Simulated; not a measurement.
# Na3B5: one candidate of a structure search

Where does this trial cell of Na3B5 go when cell and atoms are let free?

Program: an electronic-structure code. Level of theory: DFT PBE, scalar-relativistic, plane waves, PAW. These are calculated values, not measurements.

## Step 1: The starting structure

Symmetry: Pm-3m, No. 221, cubic system. Conventional cell: a = 4.889 Å, b = 4.889 Å, c = 4.889 Å, α = 90.00°, β = 90.00°, γ = 90.00°. Na (site symmetry 4/mmm) is surrounded by 6 B at 2.44 Å. B (site symmetry 4/mmm) has 4 Na at 2.44 Å and 2 B at 2.44 Å as nearest neighbours. B (site symmetry m-3m) has 6 Na at 2.44 Å as nearest neighbours. B (site symmetry m-3m) has 6 B at 2.44 Å as nearest neighbours.

Coordinates:

```
CELL_PARAMETERS angstrom
4.88897 0.00000 0.00000
0.00000 4.88897 0.00000
0.00000 0.00000 4.88897
ATOMIC_POSITIONS crystal
Na 0.50000 0.00000 0.00000
Na 0.00000 0.50000 0.00000
Na 0.00000 0.00000 0.50000
B 0.00000 0.50000 0.50000
B 0.50000 0.00000 0.50000
B 0.50000 0.50000 0.00000
B 0.00000 0.00000 0.00000
B 0.50000 0.50000 0.50000
```

A structure generator made this guess: random cell by space group and Wyckoff sites (Pm-3m, No. 221). Lengths come from tabulated atomic sizes and are only a guess.

## Step 2: Probe: one point on a coarse mesh

Input file input.yaml:

```yaml
crystal:
  lattice:
    - [4.88897085, 0.0, 0.0]
    - [0.0, 4.88897085, 0.0]
    - [0.0, 0.0, 4.88897085]
  atoms:
    - { symbol: Na, position: [0.5, 0.0, 0.0] }
    - { symbol: Na, position: [0.0, 0.5, 0.0] }
    - { symbol: Na, position: [0.0, 0.0, 0.5] }
    - { symbol: B, position: [0.0, 0.5, 0.5] }
    - { symbol: B, position: [0.5, 0.0, 0.5] }
    - { symbol: B, position: [0.5, 0.5, 0.0] }
    - { symbol: B, position: [0.0, 0.0, 0.0] }
    - { symbol: B, position: [0.5, 0.5, 0.5] }
basis:
  ecutwfc: 420
kpoints:
  mp_grid: { grid: [4, 4, 4] }
hamiltonian:
  xc: pbe
scf:
  occupations: { method: gaussian, width: 0.1 }
  lower_state_search: "off"
output:
  forces: true
  stress: true
  eigenvalues: true
```

Command:

```sh
$ dft run input.yaml --threads 1 --pin off --max-ram 2048MiB --backend cpu --events-out ev --progress --plain --runs-dir out
```

Log, cut to the lines that bear on the results:

```text
[...]
SCF converged after 7 iterations
Free energy (F): -5220.860311 eV
[...]
E sigma→0 (E₀):  -5220.850701 eV
Entropy (-TS):   -0.019220 eV (-2.402 meV/atom)
Fermi energy:    4.248060 eV
[...]
--- Forces (eV/Å), atoms counted from 1 ---
  atom   1  Na    -0.00000000    -0.00000000    -0.00000000
  atom   2  Na     0.00000000     0.00000000     0.00000000
  atom   3  Na     0.00000000     0.00000000     0.00000000
  atom   4  B      0.00000000     0.00000000     0.00000000
  atom   5  B      0.00000000    -0.00000000    -0.00000000
  atom   6  B      0.00000000     0.00000000    -0.00000000
  atom   7  B     -0.00000000    -0.00000000    -0.00000000
  atom   8  B      0.00000000    -0.00000000     0.00000000
[...]
--- Stress (GPa, compression-positive) ---
        1.491313       0.000000       0.000000
        0.000000       1.491313       0.000000
       -0.000000       0.000000       1.491313
  P = ⅓ Tr σ = 1.4913 GPa (14.913 kbar)
--- Band table (eV; the first three rows and the last of 10) ---
  k-point 0: bands = ["-46.6890", "-46.6821", "-46.6821", "-18.6829", "-18.6829", "-18.6829", "-18.6429", "-18.6429", "-18.6429", "-18.6086", "-18.6086", "-18.6086", "-4.6644", "-1.0046", "-0.2234", "-0.2234", "1.4612", "1.4612", "1.4612", "3.6088", "4.5520", "4.5520", "4.5520", "5.6262", [...]
[...]
```

Run time: 1.4 s. Hardware: 1 thread of Intel Xeon Platinum 8488C (Sapphire Rapids), shared host; peak memory 0.46 GiB.

Read-out: pressure 1.5 GPa, largest force 0.00 eV/Å, gap on this mesh none (metal). A guess like this is first relaxed loosely on the coarse mesh.

## Step 3: Rough relaxation on the coarse mesh

input.yaml, as its differences from that of step 2:

```diff
@@ -27 +27,6 @@
   eigenvalues: true
+relax:
+  adjacent_minimum: "off"
+  f_tol: 0.04
+  max_steps: 70
+  cell: { stress_tol: 0.4 }
```

Command:

```sh
$ dft run input.yaml --threads 1 --pin off --max-ram 2048MiB --backend cpu --events-out ev --progress --plain --runs-dir out
```

Log:

```text
Warning: RAYON_NUM_THREADS=1 ignored (pool sized by the plan → 1); use --threads N
Engine: dft, x86_64-unknown-linux-gnu
Pseudopotentials: kind: paw
Pseudopotential: Na, paw, valence charge 9, recommended cutoff 420 eV (normal), Na.paw
Pseudopotential: B, paw, valence charge 3, recommended cutoff 420 eV (normal), B.paw
Functional definition: PBE
  parameter kappa = 0.804
  parameter beta = 0.06672455060314922
  exchange = pbe_x(kappa = kappa, mu = beta*pi^2/3)
  correlation = pbe_c(beta = beta)
Crystal: 8 atoms, lattice volume = 116.856 Å³
Basis set: ecut = 420 eV, 2301 PW (Γ), exchange–correlation on 72×72×72 points (8 copies of the dense FFT grid, shifted against one another)
Bands: 29, of which v1, the nominal top of the filled ones, is band 21 counted from 1 (20 counted from 0)
Symmetry: 48 space group operations
Space group: Pm-3m (ITA 221), of the structure as read, at distance tolerance 4.9e-5 Å
k-points: 10 of 64
Non-local potential: Na, projectors of the file, l = 0: 3, l = 1: 2, l = 2: 1
Non-local potential: B, projectors of the file, l = 0: 2, l = 1: 2, l = 2: 1
PAW form: soft (Blöchl's): semilocal exchange-correlation on the pseudo side does not see the compensation charge
PAW one-centre angular grid: Na, 110 points (default); XC on 64 Gauss nodes
PAW one-centre angular grid: B, 110 points (default); XC on 64 Gauss nodes
Initial density: superposition of atomic densities (neutral atoms: chi_scale 0, normalization atom), corrected by the library's trained network
Initial wavefunctions: pseudopotential atomic-orbital guess
Functional: x = pbe(κ = 0.804, μ = 0.2195149727645171), c = pbe(β = 0.06672455060314922)
SCF iter   1: F=—  HF=-5220.889740 eV  |F-HF|=—  |Δ(HF+E_count)|=         —  Δρ=7.35e-3  dr2=1.91e-1  ethr=1.77e-3  ⟨swp⟩=6.8  Hψ=1114  notcnv=0
preconditioner: auto → Resta (q_TF=auto, 2.301 Å⁻¹)  ε∞=8.8  [insulator: Δε(μ)=0.170 eV  Ē_g=5.215 eV  σ=0.100 eV  W_gap=0.67  n_scr=26 (ndim 8)  ℏωp=14.6 eV  f_vac=0.000  D(μ)=3.81/eV (n_scr^D=26)  ε∞_Penn≈8.8]
SCF iter   2: F=—  HF=-5220.865834 eV  |F-HF|=—  |Δ(HF+E_count)|=   2.39e-2  Δρ=3.57e-3  dr2=4.21e-2  ethr=4.55e-4  ⟨swp⟩=1.0  Hψ=370  notcnv=0  defer=1
SCF iter   3: F=—  HF=-5220.860207 eV  |F-HF|=—  |Δ(HF+E_count)|=   5.63e-3  Δρ=6.57e-4  dr2=4.84e-4  ethr=1.00e-4  ⟨swp⟩=1.8  Hψ=300  notcnv=0  defer=1
SCF iter   4: F=—  HF=-5220.860197 eV  |F-HF|=—  |Δ(HF+E_count)|=   1.01e-5  Δρ=2.44e-4  dr2=7.01e-5  ethr=1.15e-6  ⟨swp⟩=2.0  Hψ=466  notcnv=0  defer=1
SCF iter   5: F=—  HF=-5220.860311 eV  |F-HF|=—  |Δ(HF+E_count)|=   1.14e-4  Δρ=6.45e-5  dr2=3.51e-6  ethr=1.67e-7  ⟨swp⟩=2.0  Hψ=461  notcnv=0  defer=6
SCF iter   6: F=—  HF=-5220.860311 eV  |F-HF|=—  |Δ(HF+E_count)|=   3.72e-7  Δρ=1.91e-5  dr2=3.65e-7  ethr=8.35e-9  ⟨swp⟩=2.0  Hψ=473  notcnv=0  defer=6
SCF iter   7: F=-5220.860311 eV  HF=-5220.860311 eV  |F-HF|=3.91e-9  |Δ(HF+E_count)|=   1.09e-7  Δρ=3.02e-6  dr2=1.19e-8  ethr=2.38e-10  ⟨swp⟩=8.2  Hψ=1082  notcnv=0
SCF 1 converged in 7 iterations: F = -5220.860311 eV  dr2 = 1.19e-8
relax step   1: F+E_penalty+E_count = -5220.86031107 eV  Δ(F+E_penalty+E_count) = +0.000e0 eV  max|allowed force component| = 1.883e-29 eV/Å  Δτ_max = 0.0000 Å  P = +1.491 GPa  Ω = 116.856 Å³  (7 SCF iters, dr2 threshold 1.00e-7 eV, accepted)
Crystal: 8 atoms, lattice volume = 119.636 Å³
Basis set: ecut = 420 eV, 2325 PW (Γ), exchange–correlation on 72×72×72 points (8 copies of the dense FFT grid, shifted against one another)
Initial density: handed on by an earlier stage of this run
Initial wavefunctions: those handed on with the density
iter 1 solved again at ethr=1.77e-5 eV; its pass at ethr=3.10e-3 eV (dr2=7.42e-3 eV) is discarded
SCF iter   1: F=—  HF=-5220.876969 eV  |F-HF|=—  |Δ(HF+E_count)|=         —  Δρ=1.43e-3  dr2=7.35e-3  ethr=1.77e-5  ⟨swp⟩=1.6  Hψ=1406  notcnv=0
preconditioner: auto → Resta (q_TF=auto, 2.292 Å⁻¹)  ε∞=8.8  [insulator: Δε(μ)=0.227 eV  Ē_g=5.161 eV  σ=0.100 eV  W_gap=0.73  n_scr=26 (ndim 8)  ℏωp=14.4 eV  f_vac=0.000  D(μ)=3.74/eV (n_scr^D=26)  ε∞_Penn≈8.8]
SCF iter   2: F=—  HF=-5220.876119 eV  |F-HF|=—  |Δ(HF+E_count)|=   8.50e-4  Δρ=6.61e-4  dr2=1.43e-3  ethr=1.75e-5  ⟨swp⟩=1.0  Hψ=290  notcnv=0
SCF iter   3: F=—  HF=-5220.875923 eV  |F-HF|=—  |Δ(HF+E_count)|=   1.96e-4  Δρ=8.85e-5  dr2=1.22e-5  ethr=3.40e-6  ⟨swp⟩=1.7  Hψ=297  notcnv=0
SCF iter   4: F=—  HF=-5220.876135 eV  |F-HF|=—  |Δ(HF+E_count)|=   2.11e-4  Δρ=2.81e-5  dr2=1.59e-6  ethr=2.90e-8  ⟨swp⟩=2.0  Hψ=469  notcnv=0
iter 5 did not close the SCF: its close was put off for the readings that it lacked (scf_convergence_deferred on its scf_iter line)
SCF iter   5: F=-5220.876134 eV  HF=-5220.876134 eV  |F-HF|=5.37e-8  |Δ(HF+E_count)|=   1.86e-7  Δρ=1.10e-5  dr2=7.13e-8  ethr=3.79e-9  ⟨swp⟩=2.0  Hψ=469  notcnv=0
SCF iter   6: F=-5220.876134 eV  HF=-5220.876134 eV  |F-HF|=1.37e-10  |Δ(HF+E_count)|=   3.47e-8  Δρ=3.12e-6  dr2=1.14e-8  ethr=1.70e-10  ⟨swp⟩=2.0  Hψ=824  notcnv=0
SCF 2 converged in 6 iterations: F = -5220.876134 eV  dr2 = 1.14e-8
relax step   2: F+E_penalty+E_count = -5220.87613428 eV  Δ(F+E_penalty+E_count) = -1.582e-2 eV  max|allowed force component| = 2.290e-29 eV/Å  Δτ_max = 0.0000 Å  P = +0.488 GPa  Ω = 119.636 Å³  energy of the carried Pulay correction = -1.179e-3 eV  (6 SCF iters, dr2 threshold 8.00e-7 eV, accepted)
Crystal: 8 atoms, lattice volume = 121.036 Å³
Basis set: ecut = 420 eV, 2373 PW (Γ), exchange–correlation on 72×72×72 points (8 copies of the dense FFT grid, shifted against one another)
iter 1 solved again at ethr=4.24e-6 eV; its pass at ethr=3.10e-3 eV (dr2=1.78e-3 eV) is discarded
SCF iter   1: F=—  HF=-5220.877767 eV  |F-HF|=—  |Δ(HF+E_count)|=         —  Δρ=6.88e-4  dr2=1.76e-3  ethr=4.24e-6  ⟨swp⟩=2.0  Hψ=1265  notcnv=0
preconditioner: auto → Resta (q_TF=auto, 2.287 Å⁻¹)  ε∞=8.8  [insulator: Δε(μ)=0.229 eV  Ē_g=5.128 eV  σ=0.100 eV  W_gap=0.73  n_scr=26 (ndim 8)  ℏωp=14.3 eV  f_vac=0.000  D(μ)=3.72/eV (n_scr^D=26)  ε∞_Penn≈8.8]
SCF iter   2: F=—  HF=-5220.877563 eV  |F-HF|=—  |Δ(HF+E_count)|=   2.05e-4  Δρ=3.13e-4  dr2=3.32e-4  ethr=4.19e-6  ⟨swp⟩=1.0  Hψ=290  notcnv=0
SCF iter   3: F=—  HF=-5220.877771 eV  |F-HF|=—  |Δ(HF+E_count)|=   2.08e-4  Δρ=4.49e-5  dr2=3.47e-6  ethr=7.91e-7  ⟨swp⟩=1.7  Hψ=301  notcnv=0
iter 4 did not close the SCF: its close was put off for the readings that it lacked (scf_convergence_deferred on its scf_iter line)
SCF iter   4: F=-5220.877771 eV  HF=-5220.877771 eV  |F-HF|=6.93e-8  |Δ(HF+E_count)|=   5.60e-7  Δρ=1.04e-5  dr2=2.10e-7  ethr=8.25e-9  ⟨swp⟩=2.0  Hψ=372  notcnv=0
iter 5 did not close the SCF: its close was put off for the readings that it lacked (scf_convergence_deferred on its scf_iter line)
SCF iter   5: F=-5220.877771 eV  HF=-5220.877771 eV  |F-HF|=3.37e-9  |Δ(HF+E_count)|=   1.44e-8  Δρ=3.44e-6  dr2=8.70e-9  ethr=5.01e-10  ⟨swp⟩=3.0  Hψ=487  notcnv=0
SCF iter   6: F=-5220.877771 eV  HF=-5220.877771 eV  |F-HF|=8.05e-10  |Δ(HF+E_count)|=  7.70e-10  Δρ=1.02e-6  dr2=1.15e-9  ethr=2.07e-11  ⟨swp⟩=1.8  Hψ=764  notcnv=0
SCF 3 converged in 6 iterations: F = -5220.877771 eV  dr2 = 1.15e-9
relax step   3: F+E_penalty+E_count = -5220.87777113 eV  Δ(F+E_penalty+E_count) = -1.637e-3 eV  max|allowed force component| = 7.417e-30 eV/Å  Δτ_max = 0.0000 Å  P = +0.025 GPa  Ω = 121.036 Å³  energy of the carried Pulay correction = -1.762e-3 eV  (6 SCF iters, dr2 threshold 5.95e-7 eV, accepted)
Initial wavefunctions: pseudopotential atomic-orbital guess (no wavefunctions were taken with the density)
iter 1 solved again at ethr=3.16e-7 eV; its pass at ethr=3.10e-3 eV (dr2=1.33e-4 eV) is discarded
SCF iter   1: F=—  HF=-5220.878230 eV  |F-HF|=—  |Δ(HF+E_count)|=         —  Δρ=3.30e-4  dr2=3.46e-6  ethr=3.16e-7  ⟨swp⟩=3.0  Hψ=1773  notcnv=0
preconditioner: auto → Resta (q_TF=auto, 2.287 Å⁻¹)  ε∞=8.8  [insulator: Δε(μ)=0.239 eV  Ē_g=5.126 eV  σ=0.100 eV  W_gap=0.73  n_scr=26 (ndim 8)  ℏωp=14.3 eV  f_vac=0.000  D(μ)=3.74/eV (n_scr^D=26)  ε∞_Penn≈8.8]
SCF iter   2: F=—  HF=-5220.879401 eV  |F-HF|=—  |Δ(HF+E_count)|=   1.17e-3  Δρ=1.67e-4  dr2=8.12e-7  ethr=8.24e-9  ⟨swp⟩=2.0  Hψ=500  notcnv=0
SCF iter   3: F=—  HF=-5220.879705 eV  |F-HF|=—  |Δ(HF+E_count)|=   3.04e-4  Δρ=3.61e-5  dr2=5.45e-8  ethr=1.93e-9  ⟨swp⟩=2.2  Hψ=455  notcnv=0
iter 4 did not close the SCF: its close was put off for the readings that it lacked (scf_convergence_deferred on its scf_iter line)
SCF iter   4: F=-5220.879720 eV  HF=-5220.879719 eV  |F-HF|=3.44e-8  |Δ(HF+E_count)|=   1.46e-5  Δρ=2.31e-6  dr2=4.07e-9  ethr=1.30e-10  ⟨swp⟩=2.0  Hψ=469  notcnv=0
iter 5 did not close the SCF: its close was put off for the readings that it lacked (scf_convergence_deferred on its scf_iter line)
SCF iter   5: F=-5220.879720 eV  HF=-5220.879720 eV  |F-HF|=3.60e-10  |Δ(HF+E_count)|=   3.58e-8  Δρ=4.70e-7  dr2=6.86e-10  ethr=9.68e-12  ⟨swp⟩=2.0  Hψ=372  notcnv=0
SCF iter   6: F=-5220.879720 eV  HF=-5220.879720 eV  |F-HF|=3.09e-11  |Δ(HF+E_count)|=  8.73e-11  Δρ=1.93e-7  dr2=6.01e-11  ethr=1.63e-12  ⟨swp⟩=2.0  Hψ=727  notcnv=0
SCF 4 converged in 6 iterations: F = -5220.879720 eV  dr2 = 6.01e-11
relax step   4: F+E_penalty+E_count = -5220.87971951 eV  Δ(F+E_penalty+E_count) = -1.948e-3 eV  max|allowed force component| = 4.574e-30 eV/Å  Δτ_max = 0.0000 Å  P = +0.040 GPa  Ω = 121.036 Å³  stress off target by 4.03e-2 GPa  SCF on the basis re-selected at this cell (its energy is not comparable with the rows above)  (6 SCF iters)
basis re-selected at this cell: Δ(F+E_penalty+E_count) = -1.948e-3 eV, ΔP = +0.015 GPa vs the last step (what re-selecting the basis moved, of the pressure what is left beyond the Pulay correction that the steps carried, after the strain that the cell walked since its last selection, with what the two solves' SCF thresholds leave and, on support functions, any second-order correction that the steps lacked; it is no measure of the basis error at this ecutwfc). This SCF's stress stands 4.03e-2 GPa from its target on what of the cell is left free (relax.cell.stress_tol is 4.00e-1 GPa) and its largest allowed force component is 4.57e-30 eV/Å (relax.f_tol is 4.00e-2 eV/Å): within both
SCF converged after 6 iterations
Free energy (F): -5220.879720 eV
Harris-Foulkes:  -5220.879720 eV  (|F-HF|=3.09e-11)
Internal energy: -5220.861045 eV  (E = F + TS)
E sigma→0 (E₀):  -5220.870382 eV
Entropy (-TS):   -0.018675 eV (-2.334 meV/atom)
Fermi energy:    3.975874 eV
--- Per-component energies (eV) ---
  E_band       = -614.407538
  E_kinetic    = 543.383655
  E_local      = -4130.542922  (includes V_loc(G=0)·N_el)
  E_nonlocal   = 423.587909
  E_hartree    = 1497.126647
  E_xc         = -258.050975
  E_vxc        = -315.255360  (∫ρ·V_xc dr)
  E_paw        = -1180.511739  (= ΣΔE_a)
  E_vpaw       = -129.833515  (= ΣTr[D̂ρ^β])
  E_aug_tail   = -0.000149  (compensation charges beyond the density's cutoff)
  E_ewald      = -2115.853472
  E_smearing   = -0.018675  (= −TS)
  E_closure    = -0.000000  (closes the sum)
  Σ components = -5220.879720   (vs F -5220.879720, Δ=0.00e0)
--- Forces (eV/Å), atoms counted from 1 ---
  atom   1  Na     0.00000000    -0.00000000    -0.00000000
  atom   2  Na    -0.00000000     0.00000000     0.00000000
  atom   3  Na    -0.00000000     0.00000000     0.00000000
  atom   4  B     -0.00000000    -0.00000000     0.00000000
  atom   5  B      0.00000000     0.00000000     0.00000000
  atom   6  B     -0.00000000     0.00000000    -0.00000000
  atom   7  B      0.00000000     0.00000000     0.00000000
  atom   8  B     -0.00000000     0.00000000    -0.00000000
  max |Σ_I F_I| component: 5.48e-30 eV/Å
--- Stress (GPa, compression-positive) ---
        0.040257      -0.000000      -0.000000
       -0.000000       0.040257       0.000000
       -0.000000       0.000000       0.040257
  P = ⅓ Tr σ = 0.0403 GPa (0.403 kbar)
--- Band table (eV; the first three rows and the last of 10) ---
  k-point 0: bands = ["-46.9817", "-46.9758", "-46.9758", "-18.9675", "-18.9675", "-18.9675", "-18.9323", "-18.9323", "-18.9323", "-18.9021", "-18.9021", "-18.9021", "-4.7801", "-1.2722", "-0.5157", "-0.5157", "1.2893", "1.2893", "1.2893", "3.1579", "4.2696", "4.2696", "4.2696", "5.3091", "5.3091", "5.3091", "6.9109", "6.9109", "6.9109"]
  k-point 1: bands = ["-46.9810", "-46.9766", "-46.9759", "-18.9622", "-18.9622", "-18.9596", "-18.9339", "-18.9339", "-18.9328", "-18.9119", "-18.9055", "-18.9055", "-4.4945", "-1.9317", "-0.8247", "-0.4276", "1.4994", "1.4994", "1.9017", "3.1410", "3.9136", "3.9136", "4.9808", "5.1989", "5.1989", "5.3355", "6.3573", "6.5349", "6.5349"]
  k-point 2: bands = ["-46.9798", "-46.9778", "-46.9759", "-18.9550", "-18.9550", "-18.9449", "-18.9374", "-18.9374", "-18.9334", "-18.9283", "-18.9090", "-18.9090", "-3.9848", "-2.8814", "-0.6618", "-0.3332", "1.5338", "1.8084", "1.8084", "3.3601", "3.3601", "4.6722", "4.7137", "4.8114", "5.4281", "5.4281", "6.0321", "6.0321", "7.5543"]
  k-point 9: bands = ["-46.9778", "-46.9778", "-46.9778", "-18.9902", "-18.9697", "-18.9697", "-18.9697", "-18.9074", "-18.9074", "-18.9074", "-18.8964", "-18.8964", "-2.3956", "-1.7013", "-1.7013", "-1.7013", "-1.2638", "1.6804", "1.6804", "1.6804", "6.1662", "6.1662", "6.1662", "6.1881", "6.1881", "6.1881", "6.4153", "6.4153", "7.3960"]
--- Relaxed structure (3 steps of the walk, 3 accepted, 1 SCFs on fresh bases) ---
  F+E_penalty+E_count = -5220.87971951 eV   max|allowed force component| = 4.574e-30 eV/Å   (the final SCF, on the basis selected at the relaxed cell)
  cell:  # Å, volume = 121.0361 Å³
    - [4.946579492643784, -9.629649721936178e-35, 6.419766481290786e-34]
    - [4.172848212839011e-34, 4.946579492643784, 6.419766481290786e-35]
    - [-3.8518598887744713e-34, 6.419766481290786e-35, 4.946579492643784]
  atoms:
    - { symbol: Na, position: [0.5, -1.025868780431303e-36, -4.10347512199769e-37] }
    - { symbol: Na, position: [-2.7185522679275207e-36, 0.5, -4.103475121728943e-37] }
    - { symbol: Na, position: [-4.359942316559383e-36, -1.846563804797245e-36, 0.5] }
    - { symbol: B, position: [-4.7702898290812255e-36, 0.5, 0.5] }
    - { symbol: B, position: [0.5, 2.051737560698386e-37, 0.5] }
    - { symbol: B, position: [0.5, 0.5, 4.1034751215422505e-37] }
    - { symbol: B, position: [2.821139146551547e-36, -2.6672588291333288e-36, 6.155212682785615e-37] }
    - { symbol: B, position: [0.5, 0.5, 0.5] }
```

Wall time 6.5 s (1 thread of Intel Xeon Platinum 8488C (Sapphire Rapids), shared host); peak memory 0.48 GiB.

Relaxation path:

| step | energy from step 1 (eV/cell) | largest force component (eV/Å) | pressure (GPa) | volume (Å³) |
| --- | --- | --- | --- | --- |
| 1 | 0.0000 | 0.0000 | 1.49 | 116.86 |
| 2 | -0.0158 | 0.0000 | 0.49 | 119.64 |
| 3 | -0.0175 | 0.0000 | 0.02 | 121.04 |
| 4 | -0.0194 | 0.0000 | 0.04 | 121.04 |

Step 1 is the start. Step 4 repeats the geometry before it on a plane-wave basis chosen anew for that cell, so its energy need not be comparable with the rows above.

|  | before | after | change |
| --- | --- | --- | --- |
| a (Å) | 4.889 | 4.947 | +1.2 % |
| b (Å) | 4.889 | 4.947 | +1.2 % |
| c (Å) | 4.889 | 4.947 | +1.2 % |
| volume (Å³/atom) | 14.61 | 15.13 | +3.6 % |
| shortest distance (Å) | 2.444 | 2.473 | +1.2 % |
| space group (0.01 Å) | Pm-3m | Pm-3m | same |

Forces and stress were held to the start's 48 operations: a distortion of lower symmetry was not tested.

(Part 1 of 2 ends here.)
